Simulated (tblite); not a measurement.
**CH11GeNSi2 (SMILES [SiH3][CH2][GeH2][NH][SiH3]): levels of theory compared**

Wanted: a comparison of 4 runs (GFN2-xTB, GFN1-xTB, IPEA1-xTB) of CH11GeNSi2. Input form: a Python script.

The calculation is run with tblite 0.8.0.

6 further runs of the same task are left out: 3 that didn't finish, 3 set aside as unsound or not needed.

## 1. Starting point

CH11GeNSi2 has 16 atoms, charge 0, and is taken as a singlet. SMILES: `[SiH3][CH2][GeH2][NH][SiH3]`. Geometry: a GFN2-xTB relaxation, a rough one for these elements and not checked as a minimum. This is one conformer, not always the lowest.

Bond lengths: Si1–C2 1.896 Å, C2–Ge3 1.975 Å, Ge3–N4 1.823 Å, N4–Si5 1.728 Å, Si1–H6 1.467 Å, Si1–H7 1.467 Å, Si1–H8 1.466 Å, C2–H9 1.089 Å, C2–H10 1.090 Å, Ge3–H11 1.510 Å, Ge3–H12 1.511 Å, N4–H13 1.008 Å, Si5–H14 1.463 Å, Si5–H15 1.474 Å, Si5–H16 1.463 Å. Some angles: Si1–C2–Ge3 113.3°, C2–Ge3–N4 112.8°, Ge3–N4–Si5 124.7°, Si1–C2–H9 110.0°, Si1–C2–H10 109.8°, Ge3–C2–H9 108.5°, Ge3–C2–H10 108.1°, C2–Si1–H6 108.6°, C2–Si1–H7 109.7°, C2–Si1–H8 110.2°.

## 2. A calculation of the kind “dissociation” at GFN2-xTB (run 1)

Contents of xtb_job.py:

```python
"""GFN2-xTB bond snapping energies"""
import json
import numpy as np
from tblite.interface import Calculator

symbols = ["Si", "C", "Ge", "N", "Si", "H", "H", "H", "H", "H", "H", "H", "H", "H", "H", "H"]
numbers = np.array([14, 6, 32, 7, 14, 1, 1, 1, 1, 1, 1, 1, 1, 1, 1, 1])
positions = np.array([  # bohr
    [1.156361, 3.602215, -2.254991],
    [2.101716, 2.018927, 0.817628],
    [2.083707, -1.707235, 0.622703],
    [-0.992541, -2.985824, -0.251145],
    [-3.771478, -2.419246, 1.367576],
    [1.390706, 6.346570, -1.944207],
    [2.832019, 2.756789, -4.294894],
    [-1.464160, 2.969194, -2.890544],
    [3.985300, 2.634448, 1.375135],
    [0.815511, 2.588830, 2.322492],
    [3.901963, -2.727895, -1.326493],
    [2.712135, -2.874500, 3.152668],
    [-1.212864, -3.313030, -2.114037],
    [-5.644612, -4.097040, 0.216525],
    [-4.633117, 0.222213, 1.183781],
    [-3.260666, -3.014397, 4.017822],
])

def run(atoms, charge, uhf):
    calc = Calculator("GFN2-xTB", numbers[atoms], positions[atoms], charge=charge, uhf=uhf)
    calc.set("verbosity", 0)
    calc.add("spin-polarization", 1.0)
    return calc.singlepoint()

sp = run(list(range(len(numbers))), 0, 0)
a, b = [2, 3, 4, 10, 11, 12, 13, 14, 15], [0, 1, 5, 6, 7, 8, 9]  # atoms on either side of the bond
channels = [[0, 1, 0, 1], [1, 0, -1, 0], [-1, 0, 1, 0]]  # charge and unpaired electrons of a, then of b
print(f"whole molecule: E = {sp.get('energy'):.8f} Eh")
print("fragment a:", " ".join(symbols[i] for i in a), "  fragment b:", " ".join(symbols[i] for i in b))
de = []
for qa, na, qb, nb in channels:
    ea, eb = run(a, qa, na).get("energy"), run(b, qb, nb).get("energy")
    de.append(float(ea + eb - sp.get("energy")))
    print(f"a({qa:+d}, {na}) + b({qb:+d}, {nb}): E(a) = {ea:.6f}, E(b) = {eb:.6f} Eh, snapping energy {de[-1] * 2625.4996:.3f} kJ/mol")
out = {k: np.asarray(sp.get(k)).tolist() for k in ("energy", "gradient", "charges", "dipole", "orbital-energies", "orbital-occupations")}
out.update(symbols=symbols, positions=(positions * 0.529177210903).tolist(), snap=de)
json.dump(out, open("results.json", "w"))
```

The run is started by

```console
$ python xtb_job.py
```

The program printed:

```text
whole molecule: E = -16.07377613 Eh
fragment a: Ge N Si H H H H H H   fragment b: Si C H H H H H
a(+0, 1) + b(+0, 1): E(a) = -9.618998, E(b) = -6.321046 Eh, snapping energy 351.114 kJ/mol
a(+1, 0) + b(-1, 0): E(a) = -9.180866, E(b) = -6.510134 Eh, snapping energy 1004.979 kJ/mol
a(-1, 0) + b(+1, 0): E(a) = -9.811067, E(b) = -5.816126 Eh, snapping energy 1172.504 kJ/mol
```

Wall time 0.7 s (1 thread of Intel Xeon at 2.50GHz (Skylake/Cascade Lake), shared host).

## 3. A calculation of the kind “dissociation” at GFN1-xTB (ALPB hexane) (run 2)

Contents of start.xyz:

```xyz
16

Si     0.611920     1.906210    -1.193290
C      1.112180     1.068370     0.432670
Ge     1.102650    -0.903430     0.329520
N     -0.525230    -1.580030    -0.132900
Si    -1.995780    -1.280210     0.723690
H      0.735930     3.358460    -1.028830
H      1.498640     1.458830    -2.272760
H     -0.774800     1.571230    -1.529610
H      2.108930     1.394090     0.727690
H      0.431550     1.369950     1.229010
H      2.064830    -1.443540    -0.701950
H      1.435200    -1.521120     1.668320
H     -0.641820    -1.753180    -1.118700
H     -2.987000    -2.168060     0.114580
H     -2.451740     0.117590     0.626430
H     -1.725470    -1.595150     2.126140
```

Contents of calc.py:

```python
import json
import numpy as np
from tblite.interface import Calculator
from tblite.interface import symbols_to_numbers

symbols = list(map(str, np.loadtxt("start.xyz", skiprows=2, usecols=0, dtype=str, ndmin=1)))
numbers = np.array(symbols_to_numbers(symbols))
positions = np.loadtxt("start.xyz", skiprows=2, usecols=(1, 2, 3), ndmin=2) / 0.529177210903

def run(atoms, charge, uhf):
    calculator = Calculator("GFN1-xTB", numbers[atoms], positions[atoms], charge=charge, uhf=uhf)
    calculator.set("verbosity", 0)
    calculator.add("alpb-solvation", "hexane")
    return calculator.singlepoint()

wfn = run(list(range(len(numbers))), 0, 0)
a, b = [0, 1, 2, 3, 4, 5, 6, 7, 8, 9, 10, 11, 12, 13, 14], [15]  # atoms on either side of the bond
channels = [[0, 1, 0, 1], [1, 0, -1, 0]]  # charge and unpaired electrons of a, then of b
print(f"whole molecule: E = {wfn.get('energy'):.8f} Eh")
print("fragment a:", " ".join(symbols[i] for i in a), "  fragment b:", " ".join(symbols[i] for i in b))
de = []
for qa, na, qb, nb in channels:
    ea, eb = run(a, qa, na).get("energy"), run(b, qb, nb).get("energy")
    de.append(float(ea + eb - wfn.get("energy")))
    print(f"a({qa:+d}, {na}) + b({qb:+d}, {nb}): E(a) = {ea:.6f}, E(b) = {eb:.6f} Eh, snapping energy {de[-1] * 2625.4996:.3f} kJ/mol")
out = {k: np.asarray(wfn.get(k)).tolist() for k in ("energy", "gradient", "charges", "dipole", "orbital-energies", "orbital-occupations")}
out.update(symbols=symbols, positions=(positions * 0.529177210903).tolist(), snap=de)
json.dump(out, open("results.json", "w"))
```

The run is started by

```console
$ python calc.py
```

The program printed:

```text
whole molecule: E = -16.66019973 Eh
fragment a: Si C Ge N Si H H H H H H H H H H   fragment b: H
a(+0, 1) + b(+0, 1): E(a) = -16.033568, E(b) = -0.398864 Eh, snapping energy 598.005 kJ/mol
a(+1, 0) + b(-1, 0): E(a) = -15.646294, E(b) = -0.650583 Eh, snapping energy 953.901 kJ/mol
```

Run time: 0.5 s. Hardware: 1 thread of Intel Xeon at 2.50GHz (Skylake/Cascade Lake), shared host.

Run 3 isn't shown in full; the table further down has it.

## 4. A calculation of the kind “dissociation” at IPEA1-xTB (ddCOSMO ε = 8.93) (run 4)

Contents of calc.py:

```python
import json
import numpy as np
from tblite.interface import Calculator

symbols = ["Si", "C", "Ge", "N", "Si", "H", "H", "H", "H", "H", "H", "H", "H", "H", "H", "H"]
numbers = np.array([14, 6, 32, 7, 14, 1, 1, 1, 1, 1, 1, 1, 1, 1, 1, 1])
positions = np.array([  # bohr
    [1.156361, 3.602215, -2.254991],
    [2.101716, 2.018927, 0.817628],
    [2.083707, -1.707235, 0.622703],
    [-0.992541, -2.985824, -0.251145],
    [-3.771478, -2.419246, 1.367576],
    [1.390706, 6.346570, -1.944207],
    [2.832019, 2.756789, -4.294894],
    [-1.464160, 2.969194, -2.890544],
    [3.985300, 2.634448, 1.375135],
    [0.815511, 2.588830, 2.322492],
    [3.901963, -2.727895, -1.326493],
    [2.712135, -2.874500, 3.152668],
    [-1.212864, -3.313030, -2.114037],
    [-5.644612, -4.097040, 0.216525],
    [-4.633117, 0.222213, 1.183781],
    [-3.260666, -3.014397, 4.017822],
])

def run(atoms, charge, uhf):
    tb = Calculator("IPEA1-xTB", numbers[atoms], positions[atoms], charge=charge, uhf=uhf)
    tb.set("verbosity", 0)
    tb.add("ddX-solvation", 8.93, "cosmo")
    return tb.singlepoint()

wfn = run(list(range(len(numbers))), 0, 0)
a, b = [0, 1, 2, 3, 4, 5, 6, 8, 9, 10, 11, 12, 13, 14, 15], [7]  # atoms on either side of the bond
channels = [[0, 1, 0, 1], [1, 0, -1, 0]]  # charge and unpaired electrons of a, then of b
print(f"whole molecule: E = {wfn.get('energy'):.8f} Eh")
print("fragment a:", " ".join(symbols[i] for i in a), "  fragment b:", " ".join(symbols[i] for i in b))
de = []
for qa, na, qb, nb in channels:
    ea, eb = run(a, qa, na).get("energy"), run(b, qb, nb).get("energy")
    de.append(float(ea + eb - wfn.get("energy")))
    print(f"a({qa:+d}, {na}) + b({qb:+d}, {nb}): E(a) = {ea:.6f}, E(b) = {eb:.6f} Eh, snapping energy {de[-1] * 627.5095:.3f} kcal/mol")
out = {k: np.asarray(wfn.get(k)).tolist() for k in ("energy", "gradient", "charges", "dipole", "orbital-energies", "orbital-occupations")}
out.update(symbols=symbols, positions=(positions * 0.529177210903).tolist(), snap=de)
json.dump(out, open("results.json", "w"))
```

The run is started by

```console
$ python calc.py
```

The program printed:

```text
whole molecule: E = -18.52394872 Eh
fragment a: Si C Ge N Si H H H H H H H H H H   fragment b: H
a(+0, 1) + b(+0, 1): E(a) = -17.868534, E(b) = -0.386674 Eh, snapping energy 168.637 kcal/mol
a(+1, 0) + b(-1, 0): E(a) = -17.525476, E(b) = -0.792084 Eh, snapping energy 129.511 kcal/mol
```

Wall time 2.1 s (1 thread of Intel Xeon at 2.50GHz (Skylake/Cascade Lake), shared host).

## 5. Overview of the runs

```csv
run,level,spin polarization,dielectric constant,energy (Eh),dipole moment (D),HOMO energy (eV),LUMO energy (eV),wall time
1,GFN2-xTB,1,–,-16.073776,1.16,-10.13,-5.02,0.7 s
2,GFN1-xTB (ALPB hexane),–,–,-16.660200,1.29,-11.19,-5.84,0.5 s
3,IPEA1-xTB (ALPB chcl3),–,–,-18.529566,1.90,-11.91,-6.10,0.54 s
4,IPEA1-xTB (ddCOSMO ε = 8.93),–,8.93,-18.523949,2.00,-11.91,-6.08,2.1 s
```

## 6. Summary of results

| quantity | value |
| --- | --- |
| run 4: total energy | -18.52395 Eh |
| run 4: dipole moment | 2.00 D |
| run 4: HOMO energy | -11.91 eV |
| run 4: LUMO energy | -6.08 eV |
| run 4: HOMO–LUMO gap | 5.83 eV |
| run 4: largest force on an atom | 1.899 eV/Å |

**Reading.** The dipole moment (its size) runs from 1.16 D (GFN2-xTB) to 2.00 D (IPEA1-xTB). The two ends differ in method and solvent. The HOMO–LUMO gap runs from 5.11 eV (GFN2-xTB) to 5.83 eV (IPEA1-xTB). Force-field and semi-empirical energies have zeros of their own, so their totals don't compare. All runs together took 3.9 s, the longest 2.1 s.
